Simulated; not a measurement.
# TeW: a scan of the volume, part 2 of 2

The task, for TeW: follow energy and moments against volume.

DFT PBEsol, scalar-relativistic, plane waves, PAW. The steps go on from the part before.

## Step 8: V/V0 = 1.18, start: antiferromagnetic, doubled cell, propagation vector (0, 1/2, 1/2)

File input.yaml:

```yaml
crystal:
  lattice:
    - [0.0, 3.1957132586, 3.1957132586]
    - [6.3914265172, 3.1957132586, 3.1957132586]
    - [6.3914265172, 6.3914265172, 0.0]
  atoms:
    - { symbol: W, position: [0.0, 1.0, 1.0], spin: 1.0 }
    - { symbol: Te, position: [0.25, 0.25, 0.0] }
    - { symbol: W, position: [0.0, 1.0, 0.5], spin: -1.0 }
    - { symbol: Te, position: [0.25, 0.25, 0.5] }
basis:
  ecutwfc: 420
kpoints:
  mp_grid: { grid: [12, 12, 6] }
hamiltonian:
  xc: pbesol
scf:
  occupations: { method: gaussian, width: 0.1 }
  lower_state_search: "off"
output:
  forces: true
  stress: true
  eigenvalues: true
  populations: true
magnetization:
  spin_polarized: true
```

The run is started by

```console
dft run input.yaml --threads 1 --pin off --max-ram 2560MiB --backend cpu --events-out ev --progress --plain --runs-dir out
```

The log of the run:

```text
Warning: RAYON_NUM_THREADS=1 ignored (pool sized by the plan → 1); use --threads N
Engine: dft, aarch64-unknown-linux-gnu
Pseudopotentials: kind: paw
Pseudopotential: W, paw, valence charge 14, recommended cutoff 420 eV (normal), W.paw
Pseudopotential: Te, paw, valence charge 16, recommended cutoff 420 eV (normal), Te.paw
Functional definition: PBEsol
  exchange = pbesol_x
  correlation = pbesol_c
Crystal: 4 atoms, lattice volume = 130.546 Å³
Basis set: ecut = 420 eV, 2541 PW (Γ), exchange–correlation on 64×108×128 points (8 copies of the dense FFT grid, shifted against one another)
Bands: 38, of which v1, the nominal top of the filled ones, is band 30 counted from 1 (29 counted from 0)
Symmetry: 8 space group operations
Space group: P-4m2 (ITA 115), of the structure as read, at distance tolerance 5.1e-5 Å
Magnetic group: BNS 115.290 (UNI 950), of the structure as read, at distance tolerance 5.1e-5 Å
k-points: 100 of 864 (time reversal used)
Non-local potential: W, projectors of the file, l = 0: 3, l = 1: 2, l = 2: 2, l = 3: 1
Non-local potential: Te, projectors of the file, l = 0: 2, l = 1: 2, l = 2: 2, l = 3: 2
PAW form: soft (Blöchl's): semilocal exchange-correlation on the pseudo side does not see the compensation charge
PAW frozen core: W, regenerated for the run's functional, and the local potential with it (the file was generated under x = pbe(κ = 0.804, μ = 0.2195149727645171), c = pbe(β = 0.06672455060314922))
PAW frozen core: Te, regenerated for the run's functional, and the local potential with it (the file was generated under x = pbe(κ = 0.804, μ = 0.2195149727645171), c = pbe(β = 0.06672455060314922))
PAW one-centre angular grid: W, 590 points (default); XC on 64 Gauss nodes
PAW one-centre angular grid: Te, 590 points (default); XC on 64 Gauss nodes
Initial density: superposition of atomic densities (chi_scale 0.1, normalization cell)
Starting moments: Σ|m| = 2 μB on 2 of 4 sites
Starting magnetic order: antiferromagnet; a translation exchanges its spin sublattices: spin-degenerate at every k-point
Initial wavefunctions: pseudopotential atomic-orbital guess
Functional: x = pbesol(κ = 0.804, μ = 0.12345679012345678), c = pbesol(β = 0.046)
iter 1 solved again at ethr=1.33e-3 eV; its pass at ethr=3.10e-3 eV (dr2=8.00e-1 eV) is discarded
SCF iter   1: F=—  HF=-34309.104855 eV  |F-HF|=—  |Δ(HF+E_count)|=         —  Δρ=1.91e-2 (↑1.91e-2 ↓1.91e-2)  dr2=7.99e-1  dr2_m=2.19e-1  M=0.000 μB ∫|m|=2.045 μB  β_m=0.30  ethr=1.33e-3  ⟨swp⟩=1.0  Hψ=20913  notcnv=0
preconditioner: auto → Kerker (q_TF=auto, 2.397 Å⁻¹)  [metal: Δε(μ)=0.013 eV  Ē_g=5.975 eV  σ=0.100 eV  W_gap=0.07  n_scr=28 (ndim 8)  ℏωp=15.9 eV  f_vac=0.021  D(μ)=7.96/eV (n_scr^D=90)]
spin=Collinear: Kerker preconditioning applied to the charge; magnetization (m = ρ↑ − ρ↓) channel mixes plain (no charge-response kernel on spin).
SCF iter   2: F=—  HF=-34309.094447 eV  |F-HF|=—  |Δ(HF+E_count)|=   1.04e-2  Δρ=1.41e-2 (↑1.41e-2 ↓1.41e-2)  dr2=4.30e-1  dr2_m=1.15e-1  M=0.000 μB ∫|m|=2.219 μB  β_m=1.00  ethr=1.33e-3  ⟨swp⟩=1.0  Hψ=3800  notcnv=0
SCF iter   3: F=—  HF=-34309.126204 eV  |F-HF|=—  |Δ(HF+E_count)|=   3.18e-2  Δρ=4.97e-3 (↑4.97e-3 ↓4.97e-3)  dr2=3.33e-2  dr2_m=2.37e-2  M=0.000 μB ∫|m|=2.722 μB  β_m=1.00  ethr=7.17e-4  ⟨swp⟩=2.3  Hψ=5636  notcnv=0
SCF iter   4: F=—  HF=-34309.163182 eV  |F-HF|=—  |Δ(HF+E_count)|=   3.70e-2  Δρ=3.43e-3 (↑3.43e-3 ↓3.43e-3)  dr2=5.34e-3  dr2_m=1.30e-2  M=0.000 μB ∫|m|=3.112 μB  β_m=1.00  ethr=5.55e-5  ⟨swp⟩=2.0  Hψ=6843  notcnv=0
SCF iter   5: F=—  HF=-34309.183245 eV  |F-HF|=—  |Δ(HF+E_count)|=   2.01e-2  Δρ=2.34e-3 (↑2.34e-3 ↓2.34e-3)  dr2=3.00e-3  dr2_m=5.91e-3  M=0.000 μB ∫|m|=3.381 μB  β_m=1.00  ethr=8.89e-6  ⟨swp⟩=2.0  Hψ=6377  notcnv=0  defer=1
SCF iter   6: F=—  HF=-34309.193669 eV  |F-HF|=—  |Δ(HF+E_count)|=   1.04e-2  Δρ=1.58e-3 (↑1.58e-3 ↓1.58e-3)  dr2=5.76e-4  dr2_m=2.68e-3  M=0.000 μB ∫|m|=3.562 μB  β_m=1.00  ethr=5.01e-6  ⟨swp⟩=2.0  Hψ=6792  notcnv=0  defer=1
SCF iter   7: F=—  HF=-34309.199116 eV  |F-HF|=—  |Δ(HF+E_count)|=   5.45e-3  Δρ=1.10e-3 (↑1.10e-3 ↓1.10e-3)  dr2=3.58e-4  dr2_m=1.39e-3  M=0.000 μB ∫|m|=3.690 μB  β_m=0.30  ethr=9.60e-7  ⟨swp⟩=2.5  Hψ=6686  notcnv=0  defer=1
Mixer restart at iter 7: flushing history
spin-set hold released at iteration 7 (site moments contracting): the magnetisation degrees of freedom join the quasi-Newton model from the next iteration; the mixer history was flushed
SCF iter   8: F=—  HF=-34309.201475 eV  |F-HF|=—  |Δ(HF+E_count)|=   2.36e-3  Δρ=1.05e-3 (↑1.05e-3 ↓1.05e-3)  dr2=2.94e-4  dr2_m=1.27e-3  M=0.000 μB ∫|m|=3.723 μB  β_m=0.47  ethr=5.96e-7  ⟨swp⟩=2.1  Hψ=4393  notcnv=0  defer=1
SCF iter   9: F=—  HF=-34309.205915 eV  |F-HF|=—  |Δ(HF+E_count)|=   4.44e-3  Δρ=7.15e-4 (↑7.15e-4 ↓7.15e-4)  dr2=1.21e-4  dr2_m=5.90e-4  M=0.000 μB ∫|m|=3.849 μB  β_m=0.82  ethr=4.91e-7  ⟨swp⟩=2.6  Hψ=6805  notcnv=0  defer=1
SCF iter  10: F=—  HF=-34309.207721 eV  |F-HF|=—  |Δ(HF+E_count)|=   1.81e-3  Δρ=1.03e-4 (↑1.03e-4 ↓1.03e-4)  dr2=2.02e-5  dr2_m=9.84e-6  M=0.000 μB ∫|m|=4.013 μB  β_m=0.81  ethr=2.02e-7  ⟨swp⟩=3.1  Hψ=7710  notcnv=0  defer=3
SCF iter  11: F=—  HF=-34309.207817 eV  |F-HF|=—  |Δ(HF+E_count)|=   9.59e-5  Δρ=2.88e-5 (↑2.88e-5 ↓2.88e-5)  dr2=2.33e-6  dr2_m=6.48e-7  M=0.000 μB ∫|m|=4.033 μB  β_m=0.85  ethr=3.36e-8  ⟨swp⟩=2.2  Hψ=6963  notcnv=0  defer=123
SCF iter  12: F=—  HF=-34309.207818 eV  |F-HF|=—  |Δ(HF+E_count)|=   1.43e-6  Δρ=1.59e-5 (↑1.59e-5 ↓1.59e-5)  dr2=6.41e-7  dr2_m=2.06e-7  M=0.000 μB ∫|m|=4.035 μB  β_m=0.93  ethr=3.89e-9  ⟨swp⟩=2.5  Hψ=6104  notcnv=0  defer=127
iter 13 did not close the SCF: its close was put off for a magnetic moment that had not settled (scf_convergence_deferred on its scf_iter line)
SCF iter  13: F=-34309.207819 eV  HF=-34309.207819 eV  |F-HF|=2.17e-8  |Δ(HF+E_count)|=   7.35e-7  Δρ=4.55e-6 (↑4.55e-6 ↓4.55e-6)  dr2=5.38e-8  dr2_m=1.68e-8  M=0.000 μB ∫|m|=4.036 μB  β_m=0.96  ethr=1.67e-10  ⟨swp⟩=9.6  Hψ=17823  notcnv=0
SCF iter  14: F=-34309.207819 eV  HF=-34309.207819 eV  |F-HF|=1.12e-9  |Δ(HF+E_count)|=   5.50e-8  Δρ=1.04e-6 (↑1.04e-6 ↓1.04e-6)  dr2=2.46e-9  dr2_m=8.74e-10  M=0.000 μB ∫|m|=4.036 μB  ethr=8.97e-11  ⟨swp⟩=3.0  Hψ=13979  notcnv=0
SCF 1 converged in 14 iterations: F = -34309.207819 eV  dr2 = 2.46e-9
SCF converged after 14 iterations
Magnetization: 0.0000 μB (30.0000 up, 30.0000 down)
Absolute magnetization: 4.0416 μB (∫|ρ↑−ρ↓|, with the PAW one-centre terms)
Spin contamination: 1.6036 ħ² per cell (⟨S²⟩ above its minimum at these occupations)
Per-site moments (μB) at R_I (Å): [(1.3717301441163166, 1.1416221568778189), (-1.3825682046668516e-16, 1.141622156877819), (-1.3717301441163166, 1.141622156877819), (1.0189286720608427e-16, 1.1416221568778189)]
Free energy (F): -34309.207819 eV
Harris-Foulkes:  -34309.207819 eV  (|F-HF|=1.12e-9)
Internal energy: -34309.180780 eV  (E = F + TS)
E sigma→0 (E₀):  -34309.194299 eV
Entropy (-TS):   -0.027039 eV (-6.760 meV/atom)
Fermi energy:    9.189570 eV
--- Per-component energies (eV) ---
  E_band       = -1054.418396
  E_kinetic    = 1251.721624
  E_local      = -5328.319218  (includes V_loc(G=0)·N_el)
  E_nonlocal   = -600.995867
  E_hartree    = 2658.579754
  E_xc         = -766.591503
  E_vxc        = -672.169719  (∫ρ·V_xc dr)
  E_paw        = -26046.407921  (= ΣΔE_a)
  E_vpaw       = -1021.816598  (= ΣTr[D̂ρ^β])
  E_aug_tail   = -0.000526  (compensation charges beyond the density's cutoff)
  E_ewald      = -5478.360338
  E_core_change = 1.193215  (= ΣΔE_core)
  E_smearing   = -0.027039  (= −TS)
  E_closure    = -0.000000  (closes the sum)
  Σ components = -34309.207819   (vs F -34309.207819, Δ=0.00e0)
--- Forces (eV/Å), atoms counted from 1 ---
  atom   1  W      0.00000000     0.00000000    -0.00000000
  atom   2  Te     0.00000000     0.00000000     0.00000000
  atom   3  W      0.00000000     0.00000000    -0.00000000
  atom   4  Te    -0.00000000    -0.00000000     0.00000000
  max |Σ_I F_I| component: 4.86e-17 eV/Å
--- Stress (GPa, compression-positive) ---
      -10.415912      -0.000000       0.000000
       -0.000000     -10.155538       0.000000
        0.000000       0.000000     -10.155538
  P = ⅓ Tr σ = -10.2423 GPa (-102.423 kbar)
--- Band table (eV; the first three rows and the last of 200) ---
  k-point 0 ↑: bands = ["-65.2102", "-64.5440", "-29.5829", "-29.5829", "-29.5718", "-28.7198", "-28.7038", "-28.7038", "-28.2118", "-28.1974", "-28.1968", "-28.1966", "-28.1935", "-28.1912", "-28.1912", "-28.1651", "-28.1578", "-28.1578", "-3.3149", "-2.4712", "3.7826", "5.3574", "5.3574", "5.3774", "5.9817", "5.9817", "8.1287", "8.1406", "8.3454", "9.1881", "9.6482", "9.6482", "9.8131", "9.8820", "12.7812", "12.8350", "12.8350", "13.8336"]
  k-point 1 ↑: bands = ["-65.2102", "-64.5440", "-29.5829", "-29.5815", "-29.5714", "-28.7210", "-28.7041", "-28.6964", "-28.2115", "-28.1976", "-28.1974", "-28.1974", "-28.1962", "-28.1901", "-28.1900", "-28.1677", "-28.1634", "-28.1579", "-3.2169", "-2.4754", "3.9541", "5.0606", "5.4046", "5.4206", "5.5973", "5.9322", "8.0295", "8.3173", "8.3248", "9.1816", "9.3663", "9.9243", "10.1572", "10.3622", "11.9910", "12.2754", "12.7614", "13.9238"]
  k-point 2 ↑: bands = ["-65.2102", "-64.5440", "-29.5830", "-29.5783", "-29.5710", "-28.7208", "-28.7045", "-28.6838", "-28.2102", "-28.2001", "-28.1981", "-28.1980", "-28.1966", "-28.1933", "-28.1879", "-28.1761", "-28.1709", "-28.1581", "-2.9702", "-2.5284", "4.2942", "4.6058", "5.0391", "5.4389", "5.5155", "5.8249", "8.0847", "8.2653", "8.6203", "9.0579", "9.4175", "9.9089", "10.4835", "10.7530", "10.9309", "12.0318", "12.2939", "13.7047"]
  k-point 99 ↓: bands = ["-65.2101", "-64.5439", "-29.5765", "-29.5765", "-29.5707", "-28.7200", "-28.6788", "-28.6788", "-28.2144", "-28.2089", "-28.1978", "-28.1978", "-28.1956", "-28.1956", "-28.1939", "-28.1800", "-28.1800", "-28.1766", "-2.4712", "-2.4712", "3.6692", "3.8822", "5.8534", "5.9604", "5.9604", "6.0657", "8.0389", "8.0389", "8.2660", "8.3108", "9.2519", "9.3129", "9.7560", "9.7560", "9.7987", "10.1125", "13.8161", "13.8161"]
--- Löwdin populations: 4 sites ---
  site symbol       q [e]    m [muB]
     0      W     13.8450     1.9885
     1     Te     15.9354     0.0000
     2      W     13.8450    -1.9885
     3     Te     15.9354     0.0000
  spilling = 0.007320 (of n_electrons = 60.000000)
```

It took 94 s on 1 thread of Arm Neoverse V1, shared host; peak memory 0.8 GiB.

Result: -8577.2986 eV/atom at zero smearing, pressure -10.24 GPa and no gap on the mesh. Site moments in spheres: W +1.37, W -1.37 μB; cell moment 0.00 μB.

## Step 9: The sweep of the volume side by side

The cell is scaled evenly at fixed fractional positions; V0 is the volume of the base cell. Start: antiferromagnetic, doubled cell, propagation vector (0, 1/2, 1/2). The moments by site are integrated in spheres around the atoms, sized by the neighbour distance.

| V/V0 | energy above the lowest (meV/atom) | pressure (GPa) | cell moment (μB) | site moments (μB) |
| --- | --- | --- | --- | --- |
| 0.80 | 499 | 35.6 | 0.00 | none over 0.05 |
| 0.86 | 214 | 20.5 | 0.00 | W +0.36, W -0.36 |
| 0.92 | 60.7 | 9.6 | 0.00 | W +0.55, W -0.55 |
| 0.96 | 13.6 | 4.2 | 0.00 | W +0.66, W -0.66 |
| 1.00 | 0.00 | -0.1 | 0.00 | W +0.77, W -0.77 |
| 1.04 | 13.0 | -3.5 | 0.00 | W +0.89, W -0.89 |
| 1.10 | 70.3 | -7.3 | 0.00 | W +1.07, W -1.07 |
| 1.18 | 194 | -10.2 | 0.00 | W +1.37, W -1.37 |

## Step 10: Results

The summary covers parts 1 to 2.

| quantity | value |
| --- | --- |
| lowest point, start “antiferromagnetic, doubled cell, propagation vector (0, 1/2, 1/2)” | V/V0 = 1.00 |

For the start “antiferromagnetic, doubled cell, propagation vector (0, 1/2, 1/2)” the lowest point lies at V/V0 = 1.00. The pressure passes through zero near V/V0 = 0.999, about 27.63 Å³/atom. The runs treat Te, W without spin-orbit coupling.
